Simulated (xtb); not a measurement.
**NiP2H6 (Ni(PH3)2) at GFN1-xTB**

Aim: the energy change on altering one bond length of NiP2H6 (Ni(PH3)2) at GFN1-xTB, from 2 runs. 

The results are computed with xtb 6.7.1.

1 further run of the same task is left out (set aside as unsound or not needed).

## 1. Starting point

NiP2H6 has 9 atoms, charge 0, and is taken as a singlet. SMILES: `[PH3]->[Ni]<-[PH3]`. The shape comes from GFN2-xTB, which is rough for such elements, and wasn't checked as a minimum.

Bond lengths: Ni1–P2 2.132 Å, Ni1–P6 2.133 Å, P2–H3 1.393 Å, P2–H4 1.392 Å, P2–H5 1.393 Å, P6–H7 1.395 Å, P6–H8 1.391 Å, P6–H9 1.391 Å. Some angles: P2–Ni1–P6 149.2°, Ni1–P2–H3 122.6°, Ni1–P2–H4 122.3°, Ni1–P2–H5 123.6°, Ni1–P6–H7 125.5°, Ni1–P6–H8 121.4°, Ni1–P6–H9 121.5°, H3–P2–H4 93.5°, H3–P2–H5 93.2°, H4–P2–H5 93.4°.

## 2. Energy and forces at GFN1-xTB

Input file mol.coord:

```
$coord
      1.170893204079      0.365000600971      0.002891280971  ni
      0.134794164470      0.023923932738      3.880760466793  p
      1.163353196842     -1.807352962853      5.466958781281  h
     -2.333433818688     -0.476532236847      4.637161142697  h
      0.453156324685      1.948232045444      5.648353591984  h
      0.161439302827      0.072678866753     -3.888130398679  p
      1.789079311228      0.461754578552     -5.923875660954  h
     -1.734485123488      1.568019149169     -4.929218315258  h
     -0.804777664694     -2.155705076667     -4.894919786096  h
$end
```

Launch:

```sh
$ xtb mol.coord --gfn 1 --grad | tee xtb.out
```

The log of the run:

```text
* xtb version 6.7.1
[...]
          :  # basis functions                  42          :
[...]
          :  # electrons                        26          :
[...]
          :  Hamiltonian                  GFN1-xTB          :
[...]
          :  net charge                          0          :
          :  unpaired electrons                  0          :
[...]
   *** convergence criteria satisfied after 12 iterations ***
[...]
         ::                     SUMMARY                     ::
         :::::::::::::::::::::::::::::::::::::::::::::::::::::
         :: total energy             -12.654650221877 Eh    ::
         :: gradient norm              0.023667015884 Eh/a0 ::
         :: HOMO-LUMO gap              2.561821117691 eV    ::
         ::.................................................::
         :: SCC energy               -12.715885604864 Eh    ::
         :: -> electrostatic           0.024735603221 Eh    ::
         :: repulsion energy           0.064284553668 Eh    ::
         :: dispersion energy         -0.003049170681 Eh    ::
         :: halogen bond corr.         0.000000000000 Eh    ::
         :: add. restraining           0.000000000000 Eh    ::
         :: total charge               0.000000000000 e     ::
         :::::::::::::::::::::::::::::::::::::::::::::::::::::
[...]
        13        2.0000           -0.3104608              -8.4481 (HOMO)
        14                         -0.2163156              -5.8862 (LUMO)
[...]
     #   Z sym  total        # sym  WBO       # sym  WBO       # sym  WBO
 ---------------------------------------------------------------------------
     1  28 ni   1.995 --     2 p    0.875     6 p    0.875
     2  15 p    3.719 --     3 h    0.944     5 h    0.943     4 h    0.942
                             1 ni   0.875
     3   1 h    0.996 --     2 p    0.944
     4   1 h    0.997 --     2 p    0.942
     5   1 h    0.995 --     2 p    0.943
     6  15 p    3.719 --     8 h    0.944     9 h    0.944     7 h    0.941
                             1 ni   0.875
     7   1 h    0.995 --     6 p    0.941
     8   1 h    0.996 --     6 p    0.944
     9   1 h    0.996 --     6 p    0.944
 ---------------------------------------------------------------------------
[...]
          | TOTAL ENERGY              -12.654650221877 Eh   |
          | GRADIENT NORM               0.023667015884 Eh/α |
          | HOMO-LUMO GAP               2.561821117691 eV   |
           -------------------------------------------------
[...]
```

Standard error:

```text
normal termination of xtb
```

Wall time 0.036 s (1 thread of AMD EPYC 9R45 (Zen 5), shared host).

## 3. The distorted shape, same level

Input file start.xyz:

```xyz
9

Ni     0.875260     0.782755     0.267915
P      0.326980     0.602265     2.319995
H      0.871270    -0.366805     3.159375
H     -0.979150     0.337435     2.720265
H      0.495450     1.620565     3.255365
P      0.341080     0.628065    -1.791125
H      1.202390     0.833955    -2.868395
H     -0.662200     1.419365    -2.342045
H     -0.425870    -1.140750    -2.590280
```

Launch:

```sh
$ xtb start.xyz --grad --uhf 0 --gfn1 --parallel 1 | tee start.out
```

The log of the run:

```text
* xtb version 6.7.1
[...]
[WARNING] Please study the warnings concerning your input carefully
-1- prog_main_parseArguments: The use of '--gfn1' is discouraged, please use '--gfn 1' next time
########################################################################
[...]
          :  # basis functions                  42          :
[...]
          :  # electrons                        26          :
[...]
          :  Hamiltonian                  GFN1-xTB          :
[...]
          :  net charge                          0          :
          :  unpaired electrons                  0          :
[...]
   *** convergence criteria satisfied after 15 iterations ***
[...]
         ::                     SUMMARY                     ::
         :::::::::::::::::::::::::::::::::::::::::::::::::::::
         :: total energy             -12.582333658990 Eh    ::
         :: gradient norm              0.080263038064 Eh/a0 ::
         :: HOMO-LUMO gap              1.106605186744 eV    ::
         ::.................................................::
         :: SCC energy               -12.634178351262 Eh    ::
         :: -> electrostatic           0.019363215881 Eh    ::
         :: repulsion energy           0.055022458473 Eh    ::
         :: dispersion energy         -0.003177766201 Eh    ::
         :: halogen bond corr.         0.000000000000 Eh    ::
         :: add. restraining           0.000000000000 Eh    ::
         :: total charge               0.000000000139 e     ::
         :::::::::::::::::::::::::::::::::::::::::::::::::::::
[...]
        13        2.0000           -0.3266982              -8.8899 (HOMO)
        14                         -0.2860312              -7.7833 (LUMO)
[...]
     #   Z sym  total        # sym  WBO       # sym  WBO       # sym  WBO
 ---------------------------------------------------------------------------
     1  28 Ni   2.184 --     6 P    0.989     2 P    0.850     9 H    0.151
     2  15 P    3.698 --     3 H    0.945     5 H    0.944     4 H    0.941
                             1 Ni   0.850
     3   1 H    0.993 --     2 P    0.945
     4   1 H    0.995 --     2 P    0.941
     5   1 H    0.994 --     2 P    0.944
     6  15 P    3.714 --     1 Ni   0.989     8 H    0.945     7 H    0.944
                             9 H    0.823
     7   1 H    0.996 --     6 P    0.944
     8   1 H    0.998 --     6 P    0.945
     9   1 H    0.990 --     6 P    0.823     1 Ni   0.151
 ---------------------------------------------------------------------------
[...]
          | TOTAL ENERGY              -12.582333658990 Eh   |
          | GRADIENT NORM               0.080263038064 Eh/α |
          | HOMO-LUMO GAP               1.106605186744 eV   |
           -------------------------------------------------
[...]
```

Standard error:

```text
normal termination of xtb
```

Run time: 0.034 s. Hardware: 1 thread of AMD EPYC 9R45 (Zen 5), shared host.

## 4. Summary of results

Level: GFN1-xTB.

| quantity | value |
| --- | --- |
| first shape: total energy | -12.65465 Eh |
| first shape: dipole moment | 0.88 D |
| first shape: HOMO energy | -8.45 eV |
| first shape: LUMO energy | -5.89 eV |
| first shape: HOMO–LUMO gap | 2.56 eV |
| first shape: dispersion energy | -8.01 kJ/mol |
| first shape: largest force on an atom | 0.891 eV/Å |
| distorted shape: total energy | -12.58233 Eh |
| distorted shape: dipole moment | 2.33 D |
| distorted shape: HOMO energy | -8.89 eV |
| distorted shape: LUMO energy | -7.78 eV |
| distorted shape: HOMO–LUMO gap | 1.11 eV |
| distorted shape: dispersion energy | -8.34 kJ/mol |
| distorted shape: largest force on an atom | 3.263 eV/Å |
| energy change with the P6–H9 bond stretched from 1.391 to 2.087 Å | 1.968 eV |

What this shows: With the P6–H9 bond stretched from 1.391 to 2.087 Å the energy rises by 1.97 eV (45 kcal/mol). The first shape isn't relaxed at this level, so the change isn't measured from a minimum. The largest force (first shape) is 0.89 eV/Å: the shape isn't a stationary point for this species at this level. Mulliken charges (first shape) run from -0.37 on Ni1 to +0.07 on P2. Mulliken charges (distorted shape) run from -0.30 on Ni1 to +0.08 on P6.
